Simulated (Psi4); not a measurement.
# BrRb (RbBr): TDA-mPW1K/def2-QZVPP (density fitting, core potential, tdscf states 3, tdscf tda yes)

We compute the vertical excitations of BrRb (RbBr). 

Program for the calculation: Psi4 1.11.

### 1 The system as given

BrRb has 2 atoms, charge 0, and is taken as a singlet. SMILES: `[Br][Rb]`. Geometry: the measured bond length.

Bond lengths: Br1–Rb2 2.945 Å.

### 2 The excited states at TDA-mPW1K/def2-QZVPP (density fitting, core potential, tdscf states 3, tdscf tda yes)

Contents of run.py:

```python
import psi4

psi4.set_memory(1600000000)
psi4.set_num_threads(1)
psi4.core.set_output_file('output.dat', False)

geom = psi4.geometry("""
0 1
Br     0.00000000     0.00000000     0.00000000
Rb     0.00000000     0.00000000     5.56475967
units au
symmetry c1
no_reorient
no_com
""")

options = {'basis': 'def2-QZVPP', 'tdscf_states': 3, 'tdscf_tda': True}
psi4.set_options(options)

energy_value, wavefunction = psi4.energy("td-mpw1k", molecule=geom, return_wfn=True)
print(f'total energy {energy_value:.8f} hartree = {energy_value * 27.211386:.5f} eV')
```

On the command line:

```sh
python run.py
```

output.dat:

```text
=> Loading Basis Set <=

    Name: DEF2-QZVPP
    Role: ORBITAL
    Keyword: BASIS

    !!!  WARNING: ECP capability is in beta. Please check occupations closely.  !!!

         ---------------------------------------------------------
                                   SCF
                              RKS Reference
                        1 Threads,   1525 MiB Core
         ---------------------------------------------------------

  ==> Geometry <==

    Molecular point group: c1
    Full point group: C_inf_v

    Geometry (in Bohr), charge = 0, multiplicity = 1:

       Center              X                  Y                   Z               Mass
    ------------   -----------------  -----------------  -----------------  -----------------
         BR           0.000000000000     0.000000000000     0.000000000000    78.918337600000
         RB           0.000000000000     0.000000000000     5.564759670000    84.911789737900

  Running in c1 symmetry.

  Rotational constants: A = ************  B =      0.02289  C =      0.02289 [cm^-1]
  Rotational constants: A = ************  B =    686.36339  C =    686.36339 [MHz]
  Nuclear repulsion =   56.606218180128522

  Charge       = 0
  Multiplicity = 1
  Electrons    = 44
  Nalpha       = 22
  Nbeta        = 22

  ==> Algorithm <==

  SCF Algorithm Type is DF.
  DIIS enabled.
  MOM disabled.
  Fractional occupation disabled.
  Guess Type is SAD.
  Energy threshold   = 1.00e-06
  Density threshold  = 1.00e-06
  Integral threshold = 1.00e-12

  ==> Primary Basis <==

  Basis Set: DEF2-QZVPP
    Blend: DEF2-QZVPP
    Number of shells: 46
    Number of basis functions: 152
    Number of Cartesian functions: 187
    Spherical Harmonics?: true
    Max angular momentum: 4

  Core potential: DEF2-QZVPP
    Number of shells: 4
    Number of ECP primitives: 10
    Number of ECP core electrons: 28
    Max angular momentum: 3

  ==> DFT Potential <==

   => LibXC <=

    Version 7.1.2

   => Composite Functional: MPW1K <=

    mPW1K Hyb-GGA Exchange-Correlation Functional

    Deriv               =              1
    GGA                 =           TRUE
    Meta                =          FALSE

    Exchange Hybrid     =           TRUE
    MP2 Hybrid          =          FALSE

   => Exchange Functionals <=

    0.5720   mPW91 of Adamo & Barone

   => Exact (HF) Exchange <=

    0.4280               HF

   => Correlation Functionals <=

   => LibXC Density Thresholds  <==

    XC_HYB_GGA_XC_MPW1K:  1.00E-15

   => Molecular Quadrature <=

    Radial Scheme          =       TREUTLER
    Pruning Scheme         =           NONE
    Nuclear Scheme         =       TREUTLER

    Blocking Scheme        =         OCTREE
    BS radius alpha        =              1
    Pruning alpha          =              1
    Radial Points          =             75
    Spherical Points       =            302
    Total Points           =          44488
    Total Blocks           =            474
    Max Points             =            253
    Max Functions          =            151
    Weights Tolerance      =       1.00E-15

   => Loading Basis Set <=

    Name: (DEF2-QZVPP AUX)
    Role: JKFIT
    Keyword: DF_BASIS_SCF

  ==> Integral Setup <==

  DFHelper Memory: AOs need 0.071 GiB; user supplied 0.982 GiB.
  SCF_SUBTYPE=INCORE selected. In-core MEM_DF algorithm will be used.
  Using in-core AOs.

  ==> MemDFJK: Density-Fitted J/K Matrices <==

    J tasked:                   Yes
    K tasked:                   Yes
    wK tasked:                   No
    Memory [MiB]:              1006
    Algorithm:                 Core
    Schwarz Cutoff:           1E-12
    Mask sparsity (%):       1.6707
    Fitting Condition:        1E-10

   => Auxiliary Basis Set <=

  Basis Set: (DEF2-QZVPP AUX)
    Blend: DEF2-UNIVERSAL-JKFIT
    Number of shells: 91
    Number of basis functions: 377
    Number of Cartesian functions: 510
    Spherical Harmonics?: true
    Max angular momentum: 5

  Cached 100.0% of DFT collocation blocks in 0.135 [GiB].

  Minimum eigenvalue in the overlap matrix is 7.3178126008E-04.
  Reciprocal condition number of the overlap matrix is 1.3894167153E-04.
    Using symmetric orthogonalization.

  ==> Pre-Iterations <==

  SCF Guess: Superposition of Atomic Densities via on-the-fly atomic UHF (no occupation information).

   -------------------------
    Irrep   Nso     Nmo
   -------------------------
     A        152     152
   -------------------------
    Total     152     152
   -------------------------

  ==> Iterations <==

                           Total Energy        Delta E     RMS |[F,P]|

   @DF-RKS iter SAD: -2596.28060904265067   -2.59628e+03   0.00000e+00
   @DF-RKS iter   1: -2598.06411276534527   -1.78350e+00   1.40859e-02 DIIS/ADIIS
   @DF-RKS iter   2: -2597.88975575886934    1.74357e-01   1.44005e-02 DIIS/ADIIS
   @DF-RKS iter   3: -2598.57032257530773   -6.80567e-01   7.14342e-04 DIIS/ADIIS
   @DF-RKS iter   4: -2598.57761415287678   -7.29158e-03   3.51192e-04 DIIS/ADIIS
   @DF-RKS iter   5: -2598.57891101701625   -1.29686e-03   4.42419e-05 DIIS
   @DF-RKS iter   6: -2598.57892765886891   -1.66419e-05   1.43855e-05 DIIS
   @DF-RKS iter   7: -2598.57892985962781   -2.20076e-06   1.66999e-06 DIIS
   @DF-RKS iter   8: -2598.57892994602798   -8.64002e-08   2.66916e-07 DIIS
  Energy and wave function converged.

  ==> Post-Iterations <==

   Electrons on quadrature grid:
      Ntotal   =   44.0000188909 ; deviation = 1.889e-05

    Orbital Energies [Eh]
    ---------------------

    Doubly Occupied:

       1A   -484.795553     2A    -63.131670     3A    -56.809453
       4A    -56.809441     5A    -56.809441     6A     -8.905297
       7A     -6.663310     8A     -6.663021     9A     -6.663021
      10A     -2.667899    11A     -2.667766    12A     -2.667766
      13A     -2.667541    14A     -2.667485    15A     -1.379720
      16A     -0.733078    17A     -0.710856    18A     -0.710856
      19A     -0.686203    20A     -0.249474    21A     -0.242229
      22A     -0.242229

    Virtual:

      23A     -0.041496    24A     -0.000298    25A     -0.000298
      26A      0.008392    27A      0.023064    28A      0.023066
      29A      0.026606    30A      0.031280    31A      0.031280
      32A      0.038389    33A      0.052378    34A      0.052378
      35A      0.057906    36A      0.060045    37A      0.060049
      38A      0.084753    39A      0.084753    40A      0.119055
      41A      0.158700    42A      0.173981    43A      0.173981
      44A      0.178220    45A      0.178224    46A      0.199400
      47A      0.234541    48A      0.234542    49A      0.238572
      50A      0.238572    51A      0.243454    52A      0.270189
      53A      0.270189    54A      0.296796    55A      0.296796
      56A      0.307555    57A      0.328003    58A      0.328003
      59A      0.413027    60A      0.483135    61A      0.483138
      62A      0.495142    63A      0.573339    64A      0.573339
      65A      0.718037    66A      0.754304    67A      0.754306
      68A      0.791665    69A      0.795068    70A      0.795068
      71A      0.920171    72A      1.089613    73A      1.089613
      74A      1.126249    75A      1.133448    76A      1.133448
      77A      1.143978    78A      1.143985    79A      1.227880
      80A      1.228283    81A      1.228283    82A      1.263220
      83A      1.263220    84A      1.271096    85A      1.271096
      86A      1.351114    87A      1.351114    88A      1.448044
      89A      1.448044    90A      1.507992    91A      1.616458
      92A      1.627826    93A      1.628006    94A      1.752776
      95A      1.752776    96A      1.900536    97A      2.134536
      98A      2.866672    99A      2.866672   100A      2.868244
     101A      2.868244   102A      2.868548   103A      2.869326
     104A      2.869479   105A      2.875002   106A      2.875002
     107A      2.878404   108A      2.878479   109A      2.880937
     110A      2.880975   111A      2.897543   112A      2.897543
     113A      3.026695   114A      3.543456   115A      3.543456
     116A      3.548120   117A      3.548128   118A      3.603717
     119A      3.603717   120A      3.711963   121A      4.148565
     122A      4.148565   123A      4.322884   124A      5.202911
     125A      5.203369   126A      5.292683   127A      5.292683
     128A      5.410561   129A      8.000526   130A      9.660679
     131A      9.660679   132A      9.665617   133A      9.665764
     134A      9.678148   135A      9.678148   136A      9.704080
     137A     13.164684   138A     13.933169   139A     13.933169
     140A     14.061174   141A     29.213147   142A     34.721673
     143A     34.721673   144A     34.724307   145A     34.724408
     146A     34.730239   147A     34.730239   148A     34.744497
     149A     39.248344   150A     95.148818   151A    322.461603
     152A   1820.968251

    Final Occupation by Irrep:
              A
    DOCC [    22 ]
    NA   [    22 ]
    NB   [    22 ]

  @DF-RKS Final Energy: -2598.57892994602798

   => Energetics <=

    Nuclear Repulsion Energy =             56.6062181801285220
    One-Electron Energy =               -3740.4076305926560053
    Two-Electron Energy =                1140.7387046470473706
    DFT Exchange-Correlation Energy =     -55.5162221805474232
    Empirical Dispersion Energy =           0.0000000000000000
    VV10 Nonlocal Energy =                  0.0000000000000000
    Total Energy =                      -2598.5789299460275288

Computation Completed

Properties will be evaluated at   0.000000,   0.000000,   0.000000 [a0]

Properties computed using the SCF density matrix

 Multipole Moments:

 ------------------------------------------------------------------------------------
     Multipole            Electronic (a.u.)      Nuclear  (a.u.)        Total (a.u.)
 ------------------------------------------------------------------------------------

 L = 1.  Multiply by 2.5417464519 to convert [e a0] to [Debye]
 Dipole X            :         -0.0000000            0.0000000           -0.0000000
 Dipole Y            :         -0.0000000            0.0000000           -0.0000000
 Dipole Z            :        -45.7282105           50.0828370            4.3546265
 Magnitude           :                                                    4.3546265

 ------------------------------------------------------------------------------------

	total time  =          3 seconds =       0.05 minutes

******************************************************************************************
**********                               WARNING                                **********
**********       The names of excited state variables changed between 1.5       **********
**********     and 1.6. For a quick solution, remove the symmetry specifier     **********
**********   from the variable name. For full details, see 'Notes on Psivars'   **********
**********                        in the documentation.                         **********
******************************************************************************************

         ---------------------------------------------------------
                         TDSCF excitation energies
         ---------------------------------------------------------

  ==> Options <==

     Residual threshold  : 1.0000e-04
     Initial guess       : denominators
     Reference           : RHF
     Solver type         : TDA (Davidson)

  ==> Requested Excitations <==

      3 singlet states with A symmetry

  ==> Seeking the lowest 3 singlet states with A symmetry

                         Generalized Davidson Solver

  ==> Options <==

    Max number of iterations        = 60
    Eigenvector tolerance           = 1.0000e-04
    Max number of expansion vectors = 600

  => Iterations <=
                           Max[D[value]]     Max[|R|]   # vectors
  DavidsonSolver iter   1:   1.61320e-01  4.01914e-02     12
  DavidsonSolver iter   2:   2.76526e-03  1.92306e-02     15
  DavidsonSolver iter   3:   3.32601e-04  9.40240e-03     18
  DavidsonSolver iter   4:   1.68227e-05  1.30455e-03     21
  DavidsonSolver iter   5:   5.70759e-07  1.86871e-04     24
  DavidsonSolver iter   6:   2.11044e-08  6.19510e-05     25      Converged

******************************************************************************************
**********                               WARNING                                **********
**********  Length-gauge rotatory strengths are **NOT** gauge-origin invariant  **********
******************************************************************************************

                                    Excitation Energy         Total Energy        Oscillator Strength             Rotatory Strength
     #   Sym: GS->ES (Trans)        au              eV              au          au (length)    au (velocity)    au (length)    au (velocity)
    ---- -------------------- --------------- --------------- --------------- --------------- --------------- --------------- ---------------
     1        A->A (1 A)       0.14898         4.05383        -2598.42995      0.0130          0.0130         -0.0000         -0.0000
     2        A->A (1 A)       0.14898         4.05383        -2598.42995      0.0130          0.0130          0.0000          0.0000
     3        A->A (1 A)       0.15820         4.30496        -2598.42073      0.0929          0.0620          0.0000          0.0000

Contributing excitations
Only contributions with abs(coeff) > 1.00e-01 will be printed:

Excited State    1 (1 A):   0.14898 au   305.84 nm f = 0.0130
  Sums of squares: Xssq =  1.000000e+00
     22a  ->  23a     0.977623 (95.575%)
     22a  ->  26a     0.171109 ( 2.928%)

Excited State    2 (1 A):   0.14898 au   305.84 nm f = 0.0130
  Sums of squares: Xssq =  1.000000e+00
     21a  ->  23a    -0.977623 (95.575%)
     21a  ->  26a    -0.171109 ( 2.928%)

Excited State    3 (1 A):   0.15820 au   288.00 nm f = 0.0929
  Sums of squares: Xssq =  1.000000e+00
     20a  ->  23a     0.978144 (95.677%)
     20a  ->  26a     0.153604 ( 2.359%)

******************************************************************************************
**********                               WARNING                                **********
**********       The names of excited state variables changed between 1.5       **********
**********     and 1.6. For a quick solution, remove the symmetry specifier     **********
**********   from the variable name. For full details, see 'Notes on Psivars'   **********
**********                        in the documentation.                         **********
******************************************************************************************
```

Standard output:

```text
total energy -2598.57892995 hartree = -70710.93431 eV
```

Run time: 8.1 s. Hardware: 1 thread of INTEL XEON PLATINUM 8581C at 2.30GHz (Emerald Rapids), shared host; peak memory 0.45 GiB.

The roots found:

```tsv
excited state	energy (eV)	strength	label
1	4.054	0.0130	A 1
2	4.054	0.0130	A 1
3	4.305	0.0929	A 1
```

### 3 Summary of results

At TDA-mPW1K/def2-QZVPP (density fitting, core potential, tdscf states 3, tdscf tda yes):

| quantity | value |
| --- | --- |
| ground-state or mean-field energy | -2598.57893 Eh |
| dipole moment (mPW1K Kohn–Sham density) | 11.07 D |
| HOMO energy (mPW1K Kohn–Sham orbitals) | -6.59 eV |
| LUMO energy (mPW1K Kohn–Sham orbitals) | -1.13 eV |
| HOMO–LUMO gap (mPW1K Kohn–Sham orbitals) | 5.46 eV |
| lowest excitation energy | 4.05 eV |

What this shows: The brightest of the 3 transitions from the ground state lies at 4.30 eV (288 nm, f = 0.093); the lowest, at 4.05 eV, has f = 0.013.
